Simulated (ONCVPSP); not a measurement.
# Cu: generating and testing an ONCV potential

Aim: build the potential from the settings below, then test how well it stands in for the atom: other configurations, scattering, ghost states and the plane-wave cutoff that it needs.

Method: ONCVPSP 4.0.1.1 (patched build), PBE, scalar-relativistic.

## Step 1: Settings

Typed settings, in words:

| Item | Value |
| --- | --- |
| element | copper (Cu, Z = 29) |
| type | optimised norm-conserving Vanderbilt (ONCV) |
| frozen core | [Ar] |
| valence charge | 11 |
| reference configuration | 3d10 4p1 |
| partial waves | s scattering state at 0.44 Ha: rc 2.25 bohr, ncon 3, nbas 7, qcut 3.1 1/bohr, 1 projector; 4p: rc 2.95 bohr, ncon 4, nbas 8, qcut 3.1 1/bohr, 3 projectors, debl 1.7 Ha; 3d: rc 1.35 bohr, ncon 4, nbas 8, qcut 12.4 1/bohr, 1 projector |
| local potential | polynomial inside 1.00 bohr (lpopt 3, dvloc0 0 Ha) |
| core correction | not asked for |

The outer shells as boxes (Hund's rule for the drawing; the calculation is spin-unpolarised):

```
[Ar] core
3d [↑↓][↑↓][↑↓][↑↓][↑↓]
4p [↑ ][  ][  ]
```

## Step 2: The generation run

Input file Cu.dat:

```
# ATOM AND REFERENCE CONFIGURATION
# atsym  z   nc   nv     iexc    psfile
  Cu 29.00    5    2        4      upf
#
#   n    l    f
    1    0    2.00
    2    0    2.00
    2    1    6.00
    3    0    2.00
    3    1    6.00
    3    2   10.00
    4    1    1.00
#
# PSEUDOPOTENTIAL AND OPTIMIZATION
# lmax
    2
#
#   l,   rc,      ep,       ncon, nbas, qcut
    0    2.25    0.44    3    7    3.10
    1    2.95    0.00    4    8    3.10
    2    1.35    0.00    4    8   12.40
#
# LOCAL POTENTIAL
# lloc, lpopt,  rc(5),   dvloc0
    4    3    1.00    0.00
#
# VANDERBILT-KLEINMAN-BYLANDER PROJECTORs
# l, nproj, debl
    0    1    2.00
    1    3    1.70
    2    1    0.60
#
# MODEL CORE CHARGE
# icmod, fcfact, rcfact
    0    0.00    0.00
#
# LOG DERIVATIVE ANALYSIS
# epsh1, epsh2, depsh
   -2.00    5.00    0.02
#
# OUTPUT GRID
# rlmax, drl
    6.00    0.01
#
# TEST CONFIGURATIONS
# ncnf
    4
# nvcnf
#   n    l    f
    3
    3    2   10.00
    4    1    0.00
    4    0    1.00
#
    2
    3    2   10.00
    4    1    0.00
#
    2
    3    2    9.00
    4    1    0.00
#
    2
    3    2    7.00
    4    1    0.00
#
```

Started as:

```
$ oncvpsp.x < Cu.dat > Cu.out
```

What the program wrote to Cu.out (without the consistency checks and plot data):

```text
ONCVPSP  (Optimized Norm-Conservinng Vanderbilt PSeudopotential)
scalar-relativistic version 4.0.1.1, modified

#   n    l    f        energy (Ha)
    1    0    2.00    -3.2535258E+02
    2    0    2.00    -3.9117650E+01
    2    1    6.00    -3.3771129E+01
    3    0    2.00    -4.2934680E+00
    3    1    6.00    -2.7300368E+00
    3    2   10.00    -2.6287165E-01
    4    1    1.00    -6.3023465E-02

Reference configufation results
  iterations    34
  all-electron total energy (Ha)   -1.65469714D+03

Begin loop to  construct optimized pseudo wave functions
and semi-local pseudopoentials for all angular momenta

WARNING wellstate: moderately localized bound state found for n= 4 l=  0
WARNING scattering state with energy  0.05000000
WARNING will be used for the first projector

   Wellstate for l =  0  n =  5
     eigenvalue =   0.0500
     asymptotic potential =   0.5500
     half-point radius = 12.6146

Calculating optimized projector #   1

 for l=   0

    Fraction of norm inside rc  0.089245
    Optimizing pswf for qcut=   3.09 a_B^-1,  ecut=   4.78 Ha
    Residual kinetic energy error=  1.78D-04 Ha

    Energy error per electron        Cutoff
         Ha          eV             Ha
         0.01000     0.27211        1.06
         0.00100     0.02721        3.52
         0.00010     0.00272        6.35
         0.00001     0.00027       26.68

   Wellstate for l =  1  n =  6
     eigenvalue =   1.6370
     asymptotic potential =   2.1370
     half-point radius =  4.9144

   Wellstate for l =  1  n =  7
     eigenvalue =   3.3370
     asymptotic potential =   3.8370
     half-point radius =  4.5967

Calculating optimized projector #   1

 for l=   1

    Fraction of norm inside rc  0.242669
    Optimizing pswf for qcut=   3.10 a_B^-1,  ecut=   4.80 Ha
    Residual kinetic energy error=  1.27D-05 Ha

    Energy error per electron        Cutoff
         Ha          eV             Ha
         0.01000     0.27211        0.74
         0.00100     0.02721        1.38
         0.00010     0.00272        2.46
         0.00001     0.00027        5.64

Calculating optimized projector #   2

 for l=   1

    Fraction of norm inside rc  0.233068
    Optimizing pswf for qcut=   3.10 a_B^-1,  ecut=   4.80 Ha
    Residual kinetic energy error=  2.78D-03 Ha

    Energy error per electron        Cutoff
         Ha          eV             Ha
         0.01000     0.27211        3.56
         0.00100     0.02721        5.56
         0.00010     0.00272       23.11
         0.00001     0.00027       30.12

Calculating optimized projector #   3

 for l=   1

    Fraction of norm inside rc  0.222672
    Optimizing pswf for qcut=   3.10 a_B^-1,  ecut=   4.80 Ha
    Residual kinetic energy error=  4.68D-02 Ha

    Energy error per electron        Cutoff
         Ha          eV             Ha
         0.01000     0.27211        7.05
         0.00100     0.02721       11.39
         0.00010     0.00272       29.47
         0.00001     0.00027       35.38

Calculating optimized projector #   1

 for l=   2

    Fraction of norm inside rc  0.774369
    Optimizing pswf for qcut=  12.39 a_B^-1,  ecut=  76.72 Ha
    Residual kinetic energy error=  3.97D-06 Ha

    Energy error per electron        Cutoff
         Ha          eV             Ha
         0.01000     0.27211       49.31
         0.00100     0.02721       58.17
         0.00010     0.00272       65.29
         0.00001     0.00027       71.61

Construct Vanderbilt / Kleinmman-Bylander projectors

B matrix Hermiticity error, ll=   1
   1   2   -3.2257E-05
   1   3    2.7937E-05
   2   3    9.3829E-05

  Orthonormal projector coefficients  5.6638E+00  1.2157E+00  2.4919E-01

Pseudoatom total energy  -47.706248

Diagnostic tests using Vanderbilt-Kleinman-Bylander pseudopotentials
  1 or more projectors used as specified by nproj input data

   l    rcore       rmatch      e in        delta e   norm test  slope test

   0   2.2625283   2.3312236   0.0500000   0.0000722   1.0000168   1.0000168

   1   2.9614415   3.0513573  -0.0630235   0.0000000   1.0000074   1.0000021
   1   2.9614415   3.0513573   1.6369765   0.0000141   1.0000945   1.0000945
   1   2.9614415   3.0513573   3.3369765   0.0000022   1.0002271   1.0002271

   2   1.3525947   1.3936624  -0.2628717  -0.0000026   0.9999985   1.0000076

 Testing for bound ghosts
   n   l    E NL Schr. Eq   E Basis Diag.   E Cutoff

       0                       -1.578910     24.74  WARNING - GHOST(-)
       0                       -0.218388     24.74  WARNING - GHOST(-)

   2   1       -0.063023       -0.054624     44.84

   3   2       -0.262874       -0.258550    141.17

 Testing for highly-localized positive-energy ghosts
       l    <radius>/rc     E Basis Diag.   E Cutoff

       1        0.558374        5.315536     44.84  WARNING - GHOST(+)

Test configuration 0

   n   l     f        eae           eps        diff
   1   0  2.0000 -325.35257577
   2   0  2.0000  -39.11764987
   2   1  6.0000  -33.77112875
   3   0  2.0000   -4.29346797
   3   1  6.0000   -2.73003682
   3   2 10.0000   -0.26287165   -0.26287422   -2.56D-06
   4   1  1.0000   -0.06302347   -0.06302342    4.39D-08

    Total energies and differences
      AE_ref= -1.65469714D+03  AE_tst= -1.65469714D+03  dif=  0.00D+00
      PS_ref= -4.77062482D+01  PS_tst= -4.77062482D+01  dif=  3.10D-12
      PSP excitation error= -3.10D-12

Test configuration 1

   n   l     f        eae           eps        diff
   1   0  2.0000 -325.27451999
   2   0  2.0000  -39.04522397
   2   1  6.0000  -33.69828223
   3   0  2.0000   -4.21529237
   3   1  6.0000   -2.65123870
   3   2 10.0000   -0.18516466   -0.18519059   -2.59D-05
   4   0  1.0000   -0.16941097   -0.16991366   -5.03D-04

    Total energies and differences
      AE_ref= -1.65469714D+03  AE_tst= -1.65484922D+03  dif= -1.52D-01
      PS_ref= -4.77062482D+01  PS_tst= -4.78585641D+01  dif= -1.52D-01
      PSP excitation error=  2.33D-04

Test configuration 2

   n   l     f        eae           eps        diff
   1   0  2.0000 -325.59186900
   2   0  2.0000  -39.35290449
   2   1  6.0000  -34.00678728
   3   0  2.0000   -4.53200588
   3   1  6.0000   -2.96913099
   3   2 10.0000   -0.50194273   -0.50103804    9.05D-04

    Total energies and differences
      AE_ref= -1.65469714D+03  AE_tst= -1.65454971D+03  dif=  1.47D-01
      PS_ref= -4.77062482D+01  PS_tst= -4.75588713D+01  dif=  1.47D-01
      PSP excitation error=  5.37D-05

Test configuration 3

   n   l     f        eae           eps        diff
   1   0  2.0000 -326.21755518
   2   0  2.0000  -39.99094519
   2   1  6.0000  -34.64342349
   3   0  2.0000   -5.15541721
   3   1  6.0000   -3.58743895
   3   2  9.0000   -1.08881248   -1.09131552   -2.50D-03

    Total energies and differences
      AE_ref= -1.65469714D+03  AE_tst= -1.65376575D+03  dif=  9.31D-01
      PS_ref= -4.77062482D+01  PS_tst= -4.67747026D+01  dif=  9.32D-01
      PSP excitation error= -1.60D-04

Test configuration 4

psatom: WARNING lschvkbb convergence error n,l,iter=   3   2   3
ea(ii),et,emin,emax -2.628742E-01 -2.891616E-01 -2.891616E-01 -2.891616E-01
run_config: WARNING for fully non-local PS atom, stg. 1
 WARNING no output for configuration 5
```

Run time: 4.6 s. Hardware: 1 thread of Neoverse-N1, shared host.

The projector energies used in the s channel were 0.050 Ha; the program set a typed value aside.

All-electron and pseudo partial waves u(r) = r·R(r), from the program's wave files:

```csv
r (bohr),3d AE,3d PS,4p AE,4p PS
0.148,0.2298,0.0513,0.0836,0.0030
0.295,0.6502,0.3218,-0.0386,0.0119
0.443,0.9025,0.7423,-0.1356,0.0264
0.590,0.9755,1.0434,-0.1487,0.0460
0.738,0.9447,1.0869,-0.1073,0.0704
0.885,0.8702,0.9591,-0.0422,0.0989
1.033,0.7824,0.8083,0.0298,0.1311
1.180,0.6964,0.6989,0.0990,0.1657
1.328,0.6167,0.6167,0.1628,0.2020
1.475,0.5458,0.5458,0.2190,0.2384
1.623,0.4826,0.4826,0.2684,0.2743
1.770,0.4275,0.4275,0.3104,0.3086
1.918,0.3788,0.3788,0.3464,0.3410
2.065,0.3363,0.3363,0.3763,0.3705
2.213,0.2988,0.2988,0.4012,0.3968
2.360,0.2659,0.2659,0.4213,0.4188
2.508,0.2368,0.2368,0.4375,0.4365
2.655,0.2112,0.2112,0.4500,0.4497
2.802,0.1885,0.1885,0.4594,0.4593
2.950,0.1684,0.1684,0.4660,0.4660
3.098,0.1505,0.1505,0.4702,0.4701
3.245,0.1347,0.1347,0.4722,0.4722
3.393,0.1205,0.1205,0.4723,0.4723
3.540,0.1080,0.1080,0.4709,0.4709
3.688,0.0968,0.0968,0.4680,0.4680
3.835,0.0869,0.0869,0.4638,0.4638
```

## Step 3: Transferability, from the output's test configurations

1 test gave no usable energy difference (3d7 4p0).

Excitation and ionisation energies from 3d10 4p1, with the error of the potential.

| valence configuration | charge | ΔE all-electron (eV) | error AE − PS (meV) |
| --- | --- | --- | --- |
| 3d10 4s1 4p0 | 0 | -4.138 | +6.3 |
| 3d10 4p0 | +1 | 4.012 | +1.5 |
| 3d9 4p0 | +2 | 25.344 | -4.4 |

## Step 4: Logarithmic derivatives

Taken from the files of the generation run. The phase is arctan(r·R′/R) of the radial function R, unwrapped, with energies in Ha. A pole is an energy at which the radial function vanishes at the test radius. The pseudo phase is shifted by a multiple of π to meet the all-electron one at the reference energy. Levels narrower than the energy grid can be missing from the poles. The last column is the largest difference on the grid between −0.5 and +0.5 Ha.

| channel | radius (bohr) | reference (Ha) | poles AE | poles PS | window around the reference with phases within 0.05 rad (Ha) | largest difference near zero (rad) |
| --- | --- | --- | --- | --- | --- | --- |
| s | 2.29 | 0.05 | 1.03 | -1.57, 1.00, 4.84 | -1.5 to 1.9 | 0.000 |
| p | 3.00 | -0.06 | 0.63, 3.41 | 0.63, 3.41 | below 4.7 | 0.000 |
| d | 1.37 | -0.26 | 0.44 | 0.46 | below 1.7 | 0.006 |

Phases (rad) along the scan:

| E (Ha) | d AE | d PS | p AE | p PS |
| --- | --- | --- | --- | --- |
| -1.98 | 0.963 | 0.971 | 1.359 | 1.358 |
| -1.62 | 0.822 | 0.833 | 1.327 | 1.327 |
| -1.26 | 0.560 | 0.575 | 1.279 | 1.279 |
| -0.90 | 0.022 | 0.038 | 1.190 | 1.190 |
| -0.54 | -0.734 | -0.731 | 0.966 | 0.966 |
| -0.18 | -1.216 | -1.216 | -0.086 | -0.086 |
| 0.18 | -1.460 | -1.456 | -1.263 | -1.263 |
| 0.54 | -1.607 | -1.598 | -1.532 | -1.533 |
| 0.90 | -1.716 | -1.699 | -1.681 | -1.681 |
| 1.26 | -1.813 | -1.785 | -1.885 | -1.885 |
| 1.62 | -1.913 | -1.867 | -2.777 | -2.777 |
| 1.98 | -2.031 | -1.956 | -4.261 | -4.261 |
| 2.34 | -2.187 | -2.063 | -4.520 | -4.520 |
| 2.70 | -2.414 | -2.200 | -4.616 | -4.616 |
| 3.06 | -2.754 | -2.390 | -4.671 | -4.671 |
| 3.42 | -3.202 | -2.658 | -4.714 | -4.714 |
| 3.78 | -3.632 | -3.013 | -4.754 | -4.754 |
| 4.14 | -3.939 | -3.401 | -4.802 | -4.803 |
| 4.50 | -4.139 | -3.728 | -4.878 | -4.890 |
| 4.86 | -4.271 | -3.964 | -5.070 | -5.300 |

## Step 5: Plane-wave cutoff and ghosts

Read off the output, the cutoffs (Ha) at which the residual kinetic energy of the hardest occupied pseudo-wave falls to 1 and 0.1 mHa per electron: 58 Ha and 65 Ha.

The program's own ghost test: GHOST(-) flagged for s at -43.0 eV (a further GHOST(-) flag falls on a real empty level of the atom); GHOST(+) flagged for p at 144.6 eV.

Cutoff (Ha) at which the first wave of each channel reaches a given error (Ha per electron):

| error | s | p | d |
| --- | --- | --- | --- |
| 1.0e-02 | 1.1 | 0.7 | 49.3 |
| 3.2e-03 | 2.6 | 1.1 | 54.0 |
| 1.0e-03 | 3.5 | 1.4 | 58.2 |
| 3.2e-04 | 4.3 | 1.7 | 61.9 |
| 1.0e-04 | 6.3 | 2.5 | 65.3 |
| 3.2e-05 | 20.0 | 3.9 | 68.4 |
| 1.0e-05 | 26.7 | 5.6 | 71.6 |

## Step 6: Summary of results

| quantity | value |
| --- | --- |
| cutoffs for 1 and 0.1 mHa per electron, occupied waves | 58 Ha and 65 Ha |
| bound ghosts | s at -42.96 eV |
| GHOST(+) flags | p at 145 eV |
| largest test error (AE − PS) | +6.3 meV, for 3d10 4s1 4p0 (1 test unsolved) |
| largest phase difference near zero energy, channels read | 0.006 rad |
| projector energies reset by the program | s: 0.050 Ha |

What this shows: A bound ghost (s) makes it unfit for use: electrons can fall into a state that the atom doesn't have. By total energies transferability is good where solved: the largest error is 6.3 meV on 4.1 eV, for 3d10 4s1 4p0. Atomic tests can pass in spite of a ghost, since they solve only for the levels asked. Of the tests 1 gave no usable energy difference, which is a warning in itself. It counts as hard, with 58 Ha needed at the looser tolerance. At the looser tolerance the 3d wave is the slowest; 4p needs 1 Ha. Near zero energy the phases of the channels with partial waves agree within 0.006 rad. The program also flags highly localised states, GHOST(+) (p).
